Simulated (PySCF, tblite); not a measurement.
# CH3BF2: Lewis adducts, part 2 of 4

tblite 0.8.0 and PySCF 2.14.0. Atoms count from 0. Earlier steps stand in the parts before.

## 11. Optimising the geometry at PBE0-D3(BJ)/ma-def2-SVP

This step treats CH4BF2−, `C[BH-](F)F`.

Job settings and geometry (Å):

```
{"job": {"xc": "PBE0", "basis": "ma-def2-SVP", "d3": "d3bj", "grid": 1, "kind": "geom"}, "charge": -1, "multiplicity": 1}
C     -0.701966    -0.136014    -0.003743
B      0.867603     0.172068    -0.389080
F      1.732752    -0.711734     0.333295
F      1.220559     1.499381     0.018749
H     -0.879522    -0.024701     1.066497
H     -0.984698    -1.152866    -0.281159
H     -1.376390     0.547494    -0.522142
H      1.104867     0.056957    -1.584130
```

Log:

```text
step   0  E = -264.74348773  max force = 0.013922
step   1  E = -264.74475871  max force = 0.002478
step   2  E = -264.74479172  max force = 0.000315
step   3  E = -264.74478918  max force = 0.000711
step   4  E = -264.74479320  max force = 0.000413
optimisation converged
```

Run time: 7.1 s. Hardware: 1 thread of Arm Neoverse V2, shared host.

The steps of the relaxation:

```
step  energy from step 0 (eV)  largest force component (eV/Å)
   0                   0.0000                          0.7159
   1                  -0.0346                          0.1274
   2                  -0.0355                          0.0162
   3                  -0.0354                          0.0366
   4                  -0.0355                          0.0212
```

Close pairs (by a distance rule), those that changed most:

```
 bond  before (Å)  after (Å)  change (Å)
B1–H7       1.224      1.259      +0.035
C0–H4       1.091      1.107      +0.017
C0–B1       1.645      1.630      -0.015
C0–H6       1.091      1.106      +0.015
C0–H5       1.091      1.106      +0.014
B1–F2       1.432      1.446      +0.013
B1–F3       1.433      1.444      +0.011
```

The end geometry stands in the next job.

```
                         at the end point                value
  point group (found at 0.08 Å tolerance)                   Cs
rotational constants (GHz, main isotopes)  8.441, 7.809, 4.551
```

## 12. Single point (CH₄BF₂−): wB97X-D3(BJ)/ma-def2-SVP

Geometry: PBE0-D3(BJ)/ma-def2-SVP.

Job settings and geometry (Å):

```
{"job": {"kind": "sp", "xc": "wB97X", "basis": "ma-def2-SVP", "d3": "d3bj", "grid": 2}, "charge": -1, "multiplicity": 1}
C     -0.699913    -0.085400    -0.003954
B      0.871522     0.129934    -0.379621
F      1.683891    -0.834379     0.327439
F      1.297261     1.443771     0.042403
H     -0.868116     0.041462     1.083051
H     -1.045095    -1.098096    -0.282606
H     -1.343026     0.643430    -0.531108
H      1.091491     0.013623    -1.613993
```

Log:

```text
coarse grid: 6824 points
cycle   1  E = -264.9478481542  dE = -7.348e-03  |g| = 6.897e-01  |ddm| = 2.453e+00
cycle   2  E = -264.9598259810  dE = -1.198e-02  |g| = 7.519e-01  |ddm| = 1.041e+00
cycle   3  E = -265.0447890737  dE = -8.496e-02  |g| = 4.131e-02  |ddm| = 4.109e-01
cycle   4  E = -265.0452655707  dE = -4.765e-04  |g| = 2.126e-02  |ddm| = 7.833e-02
cycle   5  E = -265.0453961135  dE = -1.305e-04  |g| = 3.575e-03  |ddm| = 3.671e-02
cycle   6  E = -265.0454006998  dE = -4.586e-06  |g| = 6.286e-04  |ddm| = 1.023e-02
final grid: 67112 points
cycle   7  E = -265.0802481720  dE = -2.698e-05  |g| = 6.662e-03  |ddm| = 1.370e-02
cycle   8  E = -265.0802484456  dE = -2.736e-07  |g| = 6.847e-03  |ddm| = 7.716e-03
cycle   9  E = -265.0802554020  dE = -6.956e-06  |g| = 3.000e-04  |ddm| = 3.609e-03
cycle  10  E = -265.0802554351  dE = -3.314e-08  |g| = 1.535e-04  |ddm| = 6.751e-04
cycle  11  E = -265.0802554431  dE = -7.920e-09  |g| = 2.827e-05  |ddm| = 2.785e-04
converged SCF energy = -265.0802554431
```

Wall time 1.4 s (1 thread of Arm Neoverse V2, shared host).

## 13. Single point (CH4BF2−): wB97X-D3(BJ)/ma-def2-SVP in dichloromethane

Geometry: PBE0-D3(BJ)/ma-def2-SVP.

The job, as its differences from that of step 12:

```diff
@@ -1,2 +1,2 @@
-{"job": {"kind": "sp", "xc": "wB97X", "basis": "ma-def2-SVP", "d3": "d3bj", "grid": 2}, "charge": -1, "multiplicity": 1}
+{"job": {"kind": "sp", "xc": "wB97X", "basis": "ma-def2-SVP", "d3": "d3bj", "grid": 2, "solvent": "dichloromethane"}, "charge": -1, "multiplicity": 1}
 C     -0.699913    -0.085400    -0.003954
```

Log:

```text
final grid: 67112 points
cycle   1  E = -265.1652559586  dE = -1.009e-03  |g| = 1.601e-02  |ddm| = 2.310e-01
cycle   2  E = -265.1653604576  dE = -1.045e-04  |g| = 8.529e-03  |ddm| = 6.544e-02
cycle   3  E = -265.1653807843  dE = -2.033e-05  |g| = 3.388e-03  |ddm| = 1.718e-02
cycle   4  E = -265.1653855920  dE = -4.808e-06  |g| = 1.309e-03  |ddm| = 1.344e-02
cycle   5  E = -265.1653861282  dE = -5.362e-07  |g| = 2.060e-04  |ddm| = 3.785e-03
cycle   6  E = -265.1653861509  dE = -2.267e-08  |g| = 7.736e-05  |ddm| = 6.160e-04
cycle   7  E = -265.1653861542  dE = -3.334e-09  |g| = 1.302e-05  |ddm| = 2.728e-04
converged SCF energy = -265.1653861542
```

It took 1.5 s on 1 thread of Arm Neoverse V2, shared host.

## 14. Single point (CH₃BF₂): wB97X-D3(BJ)/ma-def2-SVP in dichloromethane

Geometry: PBE0-D3(BJ)/ma-def2-SVP.

Job settings and geometry (Å):

```
{"job": {"kind": "sp", "xc": "wB97X", "basis": "ma-def2-SVP", "d3": "d3bj", "grid": 2, "solvent": "dichloromethane"}, "charge": 0, "multiplicity": 1}
C     -0.683433    -0.150675     0.009090
B      0.838830     0.159082    -0.049017
F      1.764247    -0.789129    -0.058603
F      1.294573     1.404730    -0.074428
H     -1.075030     0.164168     0.991023
H     -0.904979    -1.216896    -0.127214
H     -1.228537     0.438592    -0.744030
```

Log:

```text
final grid: 61744 points
cycle   1  E = -264.4483240450  dE = -2.156e-04  |g| = 9.559e-03  |ddm| = 1.096e-01
cycle   2  E = -264.4483409198  dE = -1.687e-05  |g| = 7.854e-03  |ddm| = 2.306e-02
cycle   3  E = -264.4483509918  dE = -1.007e-05  |g| = 1.428e-03  |ddm| = 6.487e-03
cycle   4  E = -264.4483519281  dE = -9.362e-07  |g| = 2.725e-04  |ddm| = 4.687e-03
cycle   5  E = -264.4483519623  dE = -3.424e-08  |g| = 4.968e-05  |ddm| = 7.532e-04
cycle   6  E = -264.4483519636  dE = -1.288e-09  |g| = 2.012e-05  |ddm| = 2.196e-04
converged SCF energy = -264.4483519636
```

It took 1.1 s on 1 thread of Arm Neoverse V2, shared host.

## 15. Optimising the geometry with GFN2-xTB

This step treats CH3BF3−, `C[B-](F)(F)F`.

Job settings and geometry (Å):

```
{"job": {"kind": "relax", "xc": "GFN2-xTB", "basis": "xTB"}, "charge": -1, "multiplicity": 1}
C     -0.667200    -0.156800     0.003800
B      0.828100     0.167700    -0.072000
F      1.781700    -0.796700    -0.055400
F      1.292100     1.419400    -0.095000
H     -1.078300     0.160300     1.002400
H     -0.916000    -1.218600    -0.136000
H     -1.228100     0.444400    -0.755000
F      0.996900     0.244400    -1.515200
```

Log:

```text
step      E/eV     max force
  0    -527.99058    6.404
  1    -529.33109    3.771
  2    -529.92167    1.383
  3    -530.05918    0.932
  4    -530.10869    0.798
  5    -530.15152    0.461
  6    -530.16817    0.407
  7    -530.17913    0.315
  8    -530.18949    0.278
  9    -530.19986    0.283
 10    -530.20925    0.311
 11    -530.21679    0.276
 12    -530.22267    0.228
 13    -530.22665    0.202
 14    -530.22877    0.129
 15    -530.22988    0.116
 16    -530.23041    0.061
 17    -530.23070    0.053
 18    -530.23093    0.039
 19    -530.23109    0.039
 20    -530.23117    0.021
 21    -530.23120    0.019
 22    -530.23123    0.019
 23    -530.23127    0.028
 24    -530.23134    0.031
 25    -530.23143    0.046
 26    -530.23158    0.058
 27    -530.23183    0.067
 28    -530.23230    0.084
 29    -530.23304    0.122
 30    -530.23382    0.111
 31    -530.23449    0.049
 32    -530.23470    0.046
 33    -530.23488    0.042
 34    -530.23516    0.072
 35    -530.23562    0.092
 36    -530.23608    0.094
 37    -530.23641    0.054
 38    -530.23659    0.036
 39    -530.23672    0.034
 40    -530.23683    0.032
 41    -530.23695    0.028
 42    -530.23701    0.020
 43    -530.23704    0.014
 44    -530.23706    0.013
 45    -530.23708    0.009
```

Step by step: (not every step is listed)

```
step  energy from step 0 (eV)  largest force (eV/Å)
   0                   0.0000                6.4044
   1                  -1.3405                3.7711
   2                  -1.9311                1.3826
   3                  -2.0686                0.9317
   4                  -2.1181                0.7980
   5                  -2.1609                0.4607
   6                  -2.1776                0.4074
   7                  -2.1885                0.3153
   8                  -2.1989                0.2784
  11                  -2.2262                0.2760
  14                  -2.2382                0.1291
  17                  -2.2401                0.0533
  20                  -2.2406                0.0205
  23                  -2.2407                0.0276
  26                  -2.2410                0.0580
  29                  -2.2425                0.1225
  32                  -2.2441                0.0460
  35                  -2.2450                0.0917
  38                  -2.2460                0.0364
  40                  -2.2463                0.0323
  41                  -2.2464                0.0279
  42                  -2.2464                0.0200
  43                  -2.2465                0.0139
  44                  -2.2465                0.0125
  45                  -2.2465                0.0095
```

Close pairs (by a distance rule), those that changed most:

```
 bond  before (Å)  after (Å)  change (Å)
C0–B1       1.532      1.640      +0.108
B1–F3       1.335      1.415      +0.079
B1–F2       1.356      1.414      +0.058
B1–F7       1.455      1.415      -0.041
C0–H4       1.126      1.089      -0.037
C0–H6       1.119      1.089      -0.030
C0–H5       1.099      1.089      -0.010
```

The next job starts from the end point, and lists it.

## 16. Harmonic vibrations with GFN2-xTB

Job settings and geometry (Å):

```
{"job": {"kind": "ir", "xc": "GFN2-xTB", "basis": "xTB"}, "charge": -1, "multiplicity": 1}
C     -0.706581    -0.134957    -0.009732
B      0.861046     0.181200    -0.373521
F      1.742622    -0.701068     0.292929
F      1.230400     1.495539    -0.003069
H     -0.883867    -0.036662     1.060068
H     -0.976818    -1.148159    -0.303684
H     -1.372166     0.554982    -0.526303
F      1.114558     0.053246    -1.759260
```

Log:

```text
mode    cm-1     km/mol
  1      97.5      0.00
  2     267.3      0.27
  3     267.5      0.27
  4     389.6      4.71
  5     389.7      4.69
  6     452.5     26.86
  7     660.6      2.25
  8     769.4     51.13
  9     770.0     50.75
 10     965.6    368.86
 11     966.3    369.32
 12     998.0    378.45
 13    1359.0      8.03
 14    1523.0      1.76
 15    1523.4      1.76
 16    2999.8    133.56
 17    3000.9    132.84
 18    3013.2     30.51
ZPE 122.098  H(298)-E 139.914  G(298)-E 48.929 kJ/mol  S 305.17 J/(mol K)
```

Which atoms move in the most intense modes:

```
cm⁻¹  km/mol                               atoms
 769    51.1  H4 25 %, H5 18 %, B1 18 %, C0 13 %
 770    50.8  H6 28 %, B1 18 %, F2 15 %, C0 13 %
 966   368.9           B1 59 %, H5 12 %, H4 11 %
 966   369.3                    B1 59 %, H6 15 %
 998   378.4                             B1 78 %
3000   133.6                    H5 57 %, H6 33 %
3001   132.8                    H4 52 %, H6 31 %
3013    30.5           H4 40 %, H6 30 %, H5 28 %
```

## 17. Geometry optimisation at PBE0-D3(BJ)/ma-def2-SVP

This step treats CH₃BF₃−, `C[B-](F)(F)F`.

The job, as its differences from that of step 16:

```diff
@@ -1,2 +1,2 @@
-{"job": {"kind": "ir", "xc": "GFN2-xTB", "basis": "xTB"}, "charge": -1, "multiplicity": 1}
+{"job": {"xc": "PBE0", "basis": "ma-def2-SVP", "d3": "d3bj", "grid": 1, "kind": "geom"}, "charge": -1, "multiplicity": 1}
 C     -0.706581    -0.134957    -0.009732
```

Log:

```text
step   0  E = -363.91196250  max force = 0.015410
step   1  E = -363.91304433  max force = 0.002580
step   2  E = -363.91309242  max force = 0.000555
step   3  E = -363.91310353  max force = 0.000563
step   4  E = -363.91310817  max force = 0.000210
optimisation converged
```

Wall time 10 s (1 thread of Arm Neoverse V2, shared host).

Step by step:

```
step  energy from step 0 (eV)  largest force component (eV/Å)
   0                   0.0000                          0.7924
   1                  -0.0294                          0.1327
   2                  -0.0307                          0.0285
   3                  -0.0310                          0.0290
   4                  -0.0312                          0.0108
```

Distances of close pairs at the start and the end, largest changes first:

```
 bond  before (Å)  after (Å)  change (Å)
C0–H6       1.089      1.105      +0.016
C0–H4       1.089      1.104      +0.016
C0–H5       1.089      1.104      +0.015
C0–B1       1.640      1.625      -0.015
B1–F2       1.414      1.429      +0.015
B1–F3       1.415      1.428      +0.013
B1–F7       1.415      1.428      +0.013
```

The next job starts from the end point, and lists it.

```
                         at the end point                value
  point group (found at 0.08 Å tolerance)                  C3v
rotational constants (GHz, main isotopes)  4.843, 4.547, 4.546
```

## 18. Single point (CH₃BF₃−): wB97X-D3(BJ)/ma-def2-SVP

Geometry: PBE0-D3(BJ)/ma-def2-SVP.

Job settings and geometry (Å):

```
{"job": {"kind": "sp", "xc": "wB97X", "basis": "ma-def2-SVP", "d3": "d3bj", "grid": 2}, "charge": -1, "multiplicity": 1}
C     -0.702026    -0.049970     0.000864
B      0.869099     0.106824    -0.382472
F      1.669882    -0.858611     0.301638
F      1.356804     1.402925    -0.033902
H     -0.865886     0.089206     1.084179
H     -1.079363    -1.051296    -0.272707
H     -1.315188     0.698277    -0.532385
F      1.072658    -0.073127    -1.784067
```

Log:

```text
coarse grid: 7296 points
cycle   1  E = -364.1712400837  dE =  1.477e-01  |g| = 7.989e-01  |ddm| = 2.618e+00
cycle   2  E = -364.1917469374  dE = -2.051e-02  |g| = 8.289e-01  |ddm| = 1.053e+00
cycle   3  E = -364.2926682892  dE = -1.009e-01  |g| = 3.957e-02  |ddm| = 4.465e-01
cycle   4  E = -364.2931064635  dE = -4.382e-04  |g| = 1.957e-02  |ddm| = 6.713e-02
cycle   5  E = -364.2932150988  dE = -1.086e-04  |g| = 3.619e-03  |ddm| = 3.007e-02
cycle   6  E = -364.2932191331  dE = -4.034e-06  |g| = 5.436e-04  |ddm| = 8.740e-03
final grid: 73344 points
cycle   7  E = -364.3412143975  dE = -3.587e-05  |g| = 7.988e-03  |ddm| = 2.226e-02
cycle   8  E = -364.3412154743  dE = -1.077e-06  |g| = 7.886e-03  |ddm| = 8.872e-03
cycle   9  E = -364.3412245470  dE = -9.073e-06  |g| = 3.219e-04  |ddm| = 4.167e-03
cycle  10  E = -364.3412245838  dE = -3.686e-08  |g| = 1.603e-04  |ddm| = 7.442e-04
cycle  11  E = -364.3412245919  dE = -8.044e-09  |g| = 2.867e-05  |ddm| = 3.030e-04
converged SCF energy = -364.3412245919
```

Run time: 1.9 s. Hardware: 1 thread of Arm Neoverse V2, shared host.

## 19. Single point (CH₃BF₃−): wB97X-D3(BJ)/ma-def2-SVP in dichloromethane

Geometry: PBE0-D3(BJ)/ma-def2-SVP.

The job, as its differences from that of step 18:

```diff
@@ -1,2 +1,2 @@
-{"job": {"kind": "sp", "xc": "wB97X", "basis": "ma-def2-SVP", "d3": "d3bj", "grid": 2}, "charge": -1, "multiplicity": 1}
+{"job": {"kind": "sp", "xc": "wB97X", "basis": "ma-def2-SVP", "d3": "d3bj", "grid": 2, "solvent": "dichloromethane"}, "charge": -1, "multiplicity": 1}
 C     -0.702026    -0.049970     0.000864
```

Log:

```text
final grid: 73344 points
cycle   1  E = -364.4259126666  dE = -8.930e-04  |g| = 1.515e-02  |ddm| = 2.230e-01
cycle   2  E = -364.4260008837  dE = -8.822e-05  |g| = 7.320e-03  |ddm| = 6.510e-02
cycle   3  E = -364.4260163684  dE = -1.548e-05  |g| = 3.001e-03  |ddm| = 1.678e-02
cycle   4  E = -364.4260199185  dE = -3.550e-06  |g| = 1.101e-03  |ddm| = 1.303e-02
cycle   5  E = -364.4260202511  dE = -3.326e-07  |g| = 1.789e-04  |ddm| = 3.313e-03
cycle   6  E = -364.4260202666  dE = -1.552e-08  |g| = 6.649e-05  |ddm| = 5.278e-04
cycle   7  E = -364.4260202687  dE = -2.124e-09  |g| = 1.146e-05  |ddm| = 2.121e-04
converged SCF energy = -364.4260202687
```

Wall time 2 s (1 thread of Arm Neoverse V2, shared host); peak memory 0.54 GiB.

## 20. Optimising the geometry with GFN2-xTB

This step treats CH₃BClF₂−, `C[B-](F)(F)Cl`.

Job settings and geometry (Å):

```
{"job": {"kind": "relax", "xc": "GFN2-xTB", "basis": "xTB"}, "charge": -1, "multiplicity": 1}
C     -0.667200    -0.156800     0.003800
B      0.828100     0.167700    -0.072000
F      1.781700    -0.796700    -0.055400
F      1.292100     1.419400    -0.095000
H     -1.078300     0.160300     1.002400
H     -0.916000    -1.218600    -0.136000
H     -1.228100     0.444400    -0.755000
Cl     1.043600     0.268800    -1.984800
```

Log:

```text
step      E/eV     max force
  0    -523.25018    5.294
  1    -524.22665    2.983
  2    -524.82904    1.339
  3    -524.97627    0.967
  4    -525.02612    0.727
  5    -525.05907    0.535
  6    -525.07460    0.471
  7    -525.08575    0.341
  8    -525.09520    0.255
  9    -525.10211    0.255
 10    -525.10834    0.259
 11    -525.11236    0.171
 12    -525.11548    0.171
 13    -525.11827    0.163
 14    -525.12058    0.173
 15    -525.12218    0.115
 16    -525.12318    0.097
 17    -525.12406    0.098
 18    -525.12492    0.090
 19    -525.12545    0.067
 20    -525.12562    0.028
 21    -525.12568    0.028
 22    -525.12576    0.027
 23    -525.12586    0.036
 24    -525.12599    0.040
 25    -525.12611    0.036
 26    -525.12626    0.041
 27    -525.12646    0.043
 28    -525.12677    0.048
 29    -525.12714    0.056
 30    -525.12753    0.059
 31    -525.12801    0.076
 32    -525.12869    0.107
 33    -525.12956    0.114
 34    -525.13038    0.077
 35    -525.13089    0.062
 36    -525.13118    0.055
 37    -525.13146    0.049
 38    -525.13189    0.057
 39    -525.13244    0.071
 40    -525.13162    0.128
 41    -525.13297    0.049
 42    -525.13316    0.042
 43    -525.13358    0.024
 44    -525.13368    0.015
 45    -525.13374    0.008
```

The steps of the relaxation: (not every step is listed)

```
step  energy from step 0 (eV)  largest force (eV/Å)
   0                   0.0000                5.2938
   1                  -0.9765                2.9830
   2                  -1.5789                1.3386
   3                  -1.7261                0.9674
   4                  -1.7759                0.7267
   5                  -1.8089                0.5349
   6                  -1.8244                0.4710
   7                  -1.8356                0.3408
   8                  -1.8450                0.2546
  11                  -1.8622                0.1705
  14                  -1.8704                0.1728
  17                  -1.8739                0.0984
  20                  -1.8754                0.0285
  23                  -1.8757                0.0358
  26                  -1.8761                0.0415
  29                  -1.8770                0.0563
  32                  -1.8785                0.1067
  35                  -1.8807                0.0617
  38                  -1.8817                0.0568
  40                  -1.8814                0.1281
  41                  -1.8828                0.0494
  42                  -1.8830                0.0416
  43                  -1.8834                0.0237
  44                  -1.8835                0.0153
  45                  -1.8836                0.0081
```

Distances of close pairs at the start and the end, largest changes first:

```
  bond  before (Å)  after (Å)  change (Å)
 C0–B1       1.532      1.628      +0.096
 B1–F3       1.335      1.395      +0.060
 B1–F2       1.356      1.395      +0.039
 C0–H4       1.126      1.090      -0.035
 C0–H6       1.119      1.089      -0.030
 C0–H5       1.099      1.089      -0.011
B1–Cl7       1.928      1.920      -0.008
```

The final coordinates are the input of the step that follows.

## 21. Harmonic vibrations with GFN2-xTB

Job settings and geometry (Å):

```
{"job": {"kind": "ir", "xc": "GFN2-xTB", "basis": "xTB"}, "charge": -1, "multiplicity": 1}
C     -0.700882    -0.132744    -0.014530
B      0.859106     0.197877    -0.342919
F      1.745568    -0.691948     0.265055
F      1.235736     1.489001     0.028914
H     -0.882350    -0.058517     1.058048
H     -0.967408    -1.139744    -0.331021
H     -1.367262     0.565824    -0.517609
Cl     1.133465     0.058736    -2.238059
```

Log:

```text
mode    cm-1     km/mol
  1     128.1      0.03
  2     221.1      0.47
  3     242.8      0.40
  4     301.6      0.21
  5     319.2      1.00
  6     419.7     18.92
  7     500.0     84.58
  8     717.0     88.93
  9     810.2     29.23
 10     904.0    215.60
 11    1001.4    283.90
 12    1024.7    257.01
 13    1372.8     10.68
 14    1515.1      1.18
 15    1516.5      0.02
 16    2988.4    111.97
 17    3009.4     74.42
 18    3017.6     22.97
ZPE 119.684  H(298)-E 138.420  G(298)-E 41.121 kJ/mol  S 326.34 J/(mol K)
```

The strongest bands and the atoms that carry them (share of the mass-weighted mode):

```
cm⁻¹  km/mol                               atoms
 500    84.6  B1 44 %, H4 13 %, F3 12 %, F2 12 %
 717    88.9  C0 23 %, F3 21 %, F2 21 %, B1 20 %
 810    29.2  H5 24 %, H6 24 %, C0 15 %, B1 13 %
 904   215.6           H4 39 %, B1 23 %, C0 19 %
1001   283.9                             B1 61 %
1025   257.0                             B1 74 %
2988   112.0                             H4 88 %
3009    74.4                    H5 47 %, H6 45 %
```

(Continued in part 3 of 4.)
